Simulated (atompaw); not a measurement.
# Pseudopotential generation for zinc: PAW (atompaw), PBE

Aim: build the potential from the settings below, then test how well it stands in for the atom: scattering, ghost states and the plane-wave cutoff that it needs.

Method: atompaw 4.2.0.5, PBE, scalar-relativistic.

### 1 Starting point

Typed settings, in words:

| Quantity | Value |
| --- | --- |
| element | zinc (Zn, Z = 30) |
| type | PAW |
| frozen core | [Ne] |
| valence charge | 20 |
| reference configuration | 3s2 3p6 3d10 4s1.5 4p0.5 |
| partial waves | 3s (bound): rc 0.90 bohr; 4s (bound): rc 1.35 bohr; 3p (bound): rc 0.95 bohr; 4p (bound): rc 1.50 bohr; 3d (bound): rc 1.50 bohr; 3d channel at -0.45 Ry: rc 1.50 bohr |
| local potential | vpsmatchnc scheme with l = 3 at -0.5 Ry, radius 1.35 bohr |
| core correction | smooth core density matched at 1.35 bohr |
| augmentation charge | sinc compensation charge, radius 1.25 bohr; PAW radius 1.50 bohr; waves and projectors: custom polynom vanderbiltortho |

The nodes and maxima of the atom's own shells, from an earlier all-electron run, set the scale for the radii.

All-electron outer shells of the reference configuration (PBE, scalar-relativistic, ld1.x):

```csv
shell,level (eV),outermost node (bohr),outermost maximum (bohr)
2s,-1159.47,0.07,0.19
2p,-1005.17,–,0.15
3s,-130.43,0.28,0.59
3p,-84.60,0.25,0.59
3d,-11.31,–,0.57
4s,-6.75,0.85,2.06
4p,-1.66,0.92,2.96
```

### 2 Generation

File Zn.input:

```
Zn 30
GGA-PBE scalarrelativistic loggrid 1500 logderivrange -12 5 426
4 4 3 0 0 0
4 0 1.5
4 1 0.5
0 0 0
c
c
v
v
c
v
v
v
2
1.50 1.25 1.35 1.35
n
n
y
-0.45
n
custom polynom vanderbiltortho sinc
3 -0.5 vpsmatchnc
0.90
1.35
0.95
1.50
1.50
1.50
PWSCFOUT
UPFDX 0.0125d0 UPFXMIN -7.d0 UPFZMESH 30.d0
END
```

On the command line:

```
$ atompaw < Zn.input > Zn.log
```

Output in the file Zn (summary file):

```text
 Completed calculations for Zn (AE)

 Exchange-correlation type: GGA, Perdew-Burke-Ernzerhof

 Radial integration grid is logarithmic 
 r0 =   2.7940573E-04 h =   8.3821719E-03   n =      1500 rmax =   8.0000000E+01

 Scalar relativistic calculation

 AEatom converged in  45 iterations
   nz     =  30.00
   delta  =       7.934648405394E-17

 All Electron Orbital energies:         
  n  l      occupancy      energy
  1  0      2.0000000E+00 -7.0021688E+02
  2  0      2.0000000E+00 -8.5219409E+01
  3  0      2.0000000E+00 -9.5861158E+00
  4  0      1.5000000E+00 -4.9628247E-01
  2  1      6.0000000E+00 -7.3878579E+01
  3  1      6.0000000E+00 -6.2179485E+00
  4  1      5.0000000E-01 -1.2193733E-01
  3  2      1.0000000E+01 -8.3159304E-01

 Total energy
   Total                    :    -3591.85478239077202

 ---
 Completed calculations for Zn (SC)

 Exchange-correlation type: GGA, Perdew-Burke-Ernzerhof

 Radial integration grid is logarithmic 
 r0 =   2.7940573E-04 h =   8.3821719E-03   n =      1500 rmax =   8.0000000E+01

 Scalar relativistic calculation

 SCatom converged in   2 iterations
   nz     =  30.00
   delta  =       8.101724428838E-17

 Valence Electron Orbital energies:         
  n  l      occupancy      energy
   3  0      2.0000000E+00 -9.5861158E+00
   4  0      1.5000000E+00 -4.9628247E-01
   3  1      6.0000000E+00 -6.2179485E+00
   4  1      5.0000000E-01 -1.2193733E-01
   3  2      1.0000000E+01 -8.3159304E-01

 Total energy
   Total                    :    -3591.85478238588394
   Valence                  :     -549.67444239360134

 PAW parameters: 
       lmax =            2
         rc =    1.5048526384246299     
        irc =         1026
   rc_shape =    1.2513833210384362     
    rc_vloc =    1.3608224614126316     
    rc_core =    1.3608224614126316     
   Vloc: VPS match (norm-conservation) with l= 3;e=  -5.0000E-01
   Projector type: polynomial pseudization + Vanderbilt ortho.
   Sinc^2 compensation charge shape zeroed at   1.2514E+00

 Number of basis functions     6
 No.   n  nodes  l      Energy         Cp coeff         Occ
  1    3    2    0   -0.9586116E+01  0.2577550E+00  0.2000000E+01
  2    4    3    0   -0.4962825E+00  0.9261922E+01  0.1500000E+01
  3    3    1    1   -0.6217949E+01  0.8311116E+00  0.6000000E+01
  4    4    2    1   -0.1219373E+00  0.2500554E+02  0.5000000E+00
  5    3    0    2   -0.8315930E+00 -0.1937348E+03  0.1000000E+02
  6  999    1    2   -0.4500000E+00 -0.1293682E+02  0.0000000E+00

 Eigenvalues of overlap operator (in the basis of projectors):
    1        3.22746837E-01
    2        5.61980251E-01
    3        7.40269498E-01
    4        1.71799154E+02
    5        4.15430251E+04
    6        1.26953539E+05

 Orbital leakage outside PAW augmentation regions
   orb  is_core?  %out_of_sphere
   1 0    T          -0.00
   2 0    T           0.00
   3 0    F           0.74
   4 0    F          88.55
   2 1    T           0.00
   3 1    F           1.67
   4 1    F          97.15
   3 2    F          12.09

 Summary of PAW energies
   Total valence energy     :   -549.67445207099456
   Smooth energy            :     45.97790957415548
   One center               :   -595.65236164514999
   Smooth kinetic           :    105.62858210961558
   Vloc energy              :    -63.72637290056966
   Smooth exch-corr         :    -23.59537933719888
   One-center xc            :   -119.35339670134532
```

Run time: 4.7 s. Hardware: 1 thread of AMD EPYC 9R45, shared host.

All-electron and pseudo partial waves u(r) = r·R(r), from the program's wave files:

| r (bohr) | 4p AE | 4p PS | 3d AE | 3d PS |
| --- | --- | --- | --- | --- |
| 0.058 | 0.0633 | -0.0008 | 0.0346 | 0.0005 |
| 0.115 | 0.0991 | -0.0030 | 0.1645 | 0.0036 |
| 0.173 | 0.0733 | -0.0065 | 0.3532 | 0.0121 |
| 0.231 | 0.0145 | -0.0110 | 0.5478 | 0.0280 |
| 0.288 | -0.0486 | -0.0159 | 0.7149 | 0.0523 |
| 0.346 | -0.1031 | -0.0209 | 0.8480 | 0.0868 |
| 0.404 | -0.1413 | -0.0253 | 0.9425 | 0.1310 |
| 0.462 | -0.1625 | -0.0287 | 1.0016 | 0.1843 |
| 0.519 | -0.1683 | -0.0303 | 1.0307 | 0.2438 |
| 0.577 | -0.1617 | -0.0297 | 1.0371 | 0.3094 |
| 0.635 | -0.1455 | -0.0265 | 1.0260 | 0.3772 |
| 0.692 | -0.1227 | -0.0203 | 1.0031 | 0.4432 |
| 0.750 | -0.0947 | -0.0108 | 0.9715 | 0.5063 |
| 0.808 | -0.0637 | 0.0021 | 0.9344 | 0.5624 |
| 0.865 | -0.0316 | 0.0179 | 0.8949 | 0.6082 |
| 0.923 | 0.0018 | 0.0370 | 0.8532 | 0.6433 |
| 0.981 | 0.0351 | 0.0588 | 0.8112 | 0.6657 |
| 1.038 | 0.0674 | 0.0824 | 0.7702 | 0.6752 |
| 1.096 | 0.0993 | 0.1080 | 0.7296 | 0.6727 |
| 1.154 | 0.1301 | 0.1346 | 0.6902 | 0.6596 |
| 1.212 | 0.1595 | 0.1616 | 0.6524 | 0.6381 |
| 1.269 | 0.1871 | 0.1879 | 0.6169 | 0.6113 |
| 1.327 | 0.2137 | 0.2139 | 0.5825 | 0.5809 |
| 1.385 | 0.2387 | 0.2388 | 0.5498 | 0.5496 |
| 1.442 | 0.2619 | 0.2619 | 0.5194 | 0.5194 |
| 1.500 | 0.2840 | 0.2840 | 0.4902 | 0.4902 |

### 3 Scattering by logarithmic derivatives

Taken from the files of the generation run. The phase is arctan(r·u′/u) with u = r·R, unwrapped, with energies in Ry. A pole is an energy at which the radial function vanishes at the test radius. The pseudo phase is shifted by a multiple of π to meet the all-electron one at the reference energy. Levels narrower than the energy grid can be missing from the poles. The last column is the largest difference on the grid between −1 and +1 Ry.

```tsv
channel	radius (bohr)	reference (Ry)	poles AE	poles PS	window around the reference with phases within 0.05 rad (Ry)	largest difference near zero (rad)
s	1.50	-0.50	-9.35	-9.35	the whole range	0.002
p	1.50	-0.12	-5.85	-5.85, 4.65	below 1.8	0.007
d	1.50	-0.83	-0.03	-0.03	the whole range	0.000
```

Phases (rad) along the scan:

| E (Ry) | p AE | p PS | d AE | d PS |
| --- | --- | --- | --- | --- |
| -12.00 | 1.357 | 1.354 | 1.381 | 1.382 |
| -11.52 | 1.351 | 1.347 | 1.377 | 1.378 |
| -11.04 | 1.343 | 1.339 | 1.373 | 1.374 |
| -10.56 | 1.335 | 1.331 | 1.369 | 1.369 |
| -10.08 | 1.325 | 1.321 | 1.364 | 1.364 |
| -9.60 | 1.313 | 1.309 | 1.359 | 1.359 |
| -9.12 | 1.299 | 1.294 | 1.353 | 1.354 |
| -8.64 | 1.279 | 1.274 | 1.347 | 1.348 |
| -8.16 | 1.251 | 1.246 | 1.341 | 1.341 |
| -7.68 | 1.204 | 1.198 | 1.334 | 1.334 |
| -7.20 | 1.103 | 1.096 | 1.325 | 1.326 |
| -6.72 | 0.677 | 0.663 | 1.317 | 1.317 |
| -6.24 | -1.245 | -1.245 | 1.306 | 1.306 |
| -5.76 | -1.602 | -1.604 | 1.294 | 1.295 |
| -5.28 | -1.698 | -1.700 | 1.281 | 1.281 |
| -4.80 | -1.746 | -1.749 | 1.264 | 1.265 |
| -4.32 | -1.780 | -1.783 | 1.244 | 1.245 |
| -3.84 | -1.806 | -1.809 | 1.219 | 1.219 |
| -3.36 | -1.830 | -1.834 | 1.185 | 1.185 |
| -2.88 | -1.854 | -1.857 | 1.136 | 1.136 |
| -2.40 | -1.879 | -1.881 | 1.057 | 1.057 |
| -1.92 | -1.905 | -1.908 | 0.901 | 0.901 |
| -1.44 | -1.935 | -1.937 | 0.468 | 0.468 |
| -0.96 | -1.970 | -1.971 | -0.723 | -0.723 |
| -0.48 | -2.011 | -2.012 | -1.369 | -1.369 |
| 0.00 | -2.062 | -2.062 | -1.579 | -1.579 |
| 0.48 | -2.126 | -2.127 | -1.683 | -1.683 |
| 0.96 | -2.208 | -2.215 | -1.751 | -1.751 |
| 1.44 | -2.320 | -2.343 | -1.806 | -1.806 |
| 1.92 | -2.474 | -2.542 | -1.857 | -1.856 |
| 2.40 | -2.689 | -2.872 | -1.908 | -1.907 |
| 2.88 | -2.978 | -3.384 | -1.965 | -1.963 |
| 3.36 | -3.318 | -3.933 | -2.033 | -2.029 |
| 3.84 | -3.643 | -4.324 | -2.118 | -2.112 |
| 4.32 | -3.901 | -4.579 | -2.233 | -2.220 |
| 4.80 | -4.088 | -4.769 | -2.393 | -2.370 |

### 4 Plane-wave convergence, by spherical Bessel functions

A separate test, outside the generator: the pseudo-atom's Hamiltonian at the reference potential is diagonalised in spherical Bessel functions j_l(qr) that vanish at 20 bohr, with q² up to the cutoff.

All-electron valence levels (Ry): 3s -9.5861, 4s -0.4963, 3p -6.2179, 4p -0.1219, 3d -0.8316. The lowest levels of each channel (Ry) by cutoff; the last column sums, over occupied levels, occupation times the distance from the level at 400 Ry. A positive value at high cutoff is not a bound level.

| cutoff (Ry) | s #1 | s #2 | p #1 | p #2 | d #1 | f #1 | Σ f·Δε (mRy) |
| --- | --- | --- | --- | --- | --- | --- | --- |
| 8 | -4.9566 | -0.2938 | -0.1132 | 0.0282 | 0.0420 | 0.0954 | 54932.1 |
| 15 | -7.7193 | -0.4467 | -0.1215 | 0.0266 | 0.0411 | 0.0954 | 49113.3 |
| 30 | -9.4778 | -0.4959 | -2.1762 | -0.1217 | -0.7555 | 0.0954 | 25228.8 |
| 45 | -9.5825 | -0.4961 | -5.8568 | -0.1218 | -0.8290 | 0.0954 | 2200.6 |
| 70 | -9.5853 | -0.4963 | -6.2085 | -0.1219 | -0.8311 | 0.0954 | 63.5 |
| 100 | -9.5860 | -0.4963 | -6.2155 | -0.1219 | -0.8315 | 0.0954 | 16.1 |
| 120 | -9.5861 | -0.4963 | -6.2167 | -0.1219 | -0.8316 | 0.0954 | 8.1 |
| 160 | -9.5861 | -0.4963 | -6.2178 | -0.1219 | -0.8316 | 0.0954 | 1.0 |
| 180 | -9.5861 | -0.4963 | -6.2178 | -0.1219 | -0.8316 | 0.0954 | 0.8 |
| 230 | -9.5861 | -0.4963 | -6.2179 | -0.1219 | -0.8316 | 0.0954 | 0.2 |
| 400 | -9.5861 | -0.4963 | -6.2180 | -0.1219 | -0.8316 | 0.0954 | 0.0 |

The sum stays within 10 mRy from 120 Ry and within 1 mRy from 180 Ry. The sum leaves out empty levels, which can need more. Ghost test: no level below the all-electron spectrum of its channel (s, p, d, f tested).

### 5 Outcome

| quantity | value |
| --- | --- |
| cutoffs for 10 and 1 mRy, occupied levels | 120 Ry and 180 Ry |
| bound ghosts | none found |
| largest phase difference near zero energy, channels read | 0.007 rad |
| lowest eigenvalue of the overlap (Bessel basis) | 0.503 (p) |
| share of valence orbitals outside the PAW sphere | 3s 1 %, 4s 89 %, 3p 2 %, 4p 97 %, 3d 12 % |
| UPF file | written |

In words: It counts as hard, with 120 Ry needed at the looser tolerance. The slowest occupied level is 3p: taken alone it needs 140 Ry to come within 1 mRy, against 70 Ry for 3d. No bound ghost shows below the valence levels. Near zero energy the phases of the channels with partial waves agree within 0.007 rad. All of this concerns the isolated atom, not yet a solid.
